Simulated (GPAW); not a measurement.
Wanted: an ASE script for a GPAW 26.7.0 run.

- Task: relaxation of cell and atoms
- Functional: LDA
- Potentials or basis: the program's PAW data sets (release 1.2.1) made for this functional
- Cutoff: 600 eV
- Basis: pw
- k mesh: 8 × 8 × 8
- Occupations: fermi-dirac, width 0.05 eV
- Spin: no spin polarisation
- Maxiter: 150
- Optimizer: BFGS
- Fmax: 0.02 eV/Å
- Max steps: 60

The structure of NbSi lies in NbSi.xyz:

```xyz
2
Lattice="0.0000000000 2.5738300000 2.5738300000 2.5738300000 0.0000000000 2.5738300000 2.5738300000 2.5738300000 0.0000000000" Properties=species:S:1:pos:R:3 pbc="T T T"
Nb     0.0000000000      0.0000000000      0.0000000000
Si     2.5738300000      2.5738300000      2.5738300000
```

The cell was built by a generator and needn't be a form met in nature.

One way to write it, as run:

run.py

```python
from ase.filters import FrechetCellFilter
from ase.io import read, write
from ase.optimize import BFGS
from gpaw import GPAW, PW

atoms = read('NbSi.xyz')

calc = GPAW(mode=PW(600),
            xc='LDA',
            kpts={'size': (8, 8, 8), 'gamma': True},
            occupations={'name': 'fermi-dirac', 'width': 0.05},
            nbands=19,
            convergence={'density': 1e-05, 'energy': 1e-05},
            maxiter=150,
            txt='gpaw.txt')
atoms.calc = calc
opt = BFGS(FrechetCellFilter(atoms), trajectory='relax.traj', logfile='-')
done = opt.run(fmax=0.02, steps=60)
calc.write('gs.gpw')
write('result.traj', atoms)
print('Converged:', done)
print('Cell:', atoms.cell.cellpar().round(4))
print('Volume:', round(atoms.get_volume(), 4))
print(atoms.get_scaled_positions().round(5))
```

Potentials or basis: the program's PAW data sets (release 1.2.1) made for this functional, pw.

Command:

```bash
$ OMP_NUM_THREADS=1 python run.py
```

Results of the run:

```
Relaxed volume                         : 16.24 Å³/atom
Relaxed cell                           : a = 3.581 Å, b = 3.581 Å, c = 3.581 Å, α = 60.00°, β = 60.00°, γ = 60.00°
Space group after relaxing (to 0.05 Å) : Fm-3m (No. 225)
Energy gained by relaxing              : 19.9 meV/atom
Ionic steps                            : 4
Pressure after relaxing                : 0.0 GPa
Band gap on the k mesh                 : none (metal or under the smearing width)
```

Caveat: the real-space grid changes only in steps as the cell moves.

Wall time 52 s on 1 thread of Arm Neoverse V1, on a shared host, peak memory 0.18 GiB.
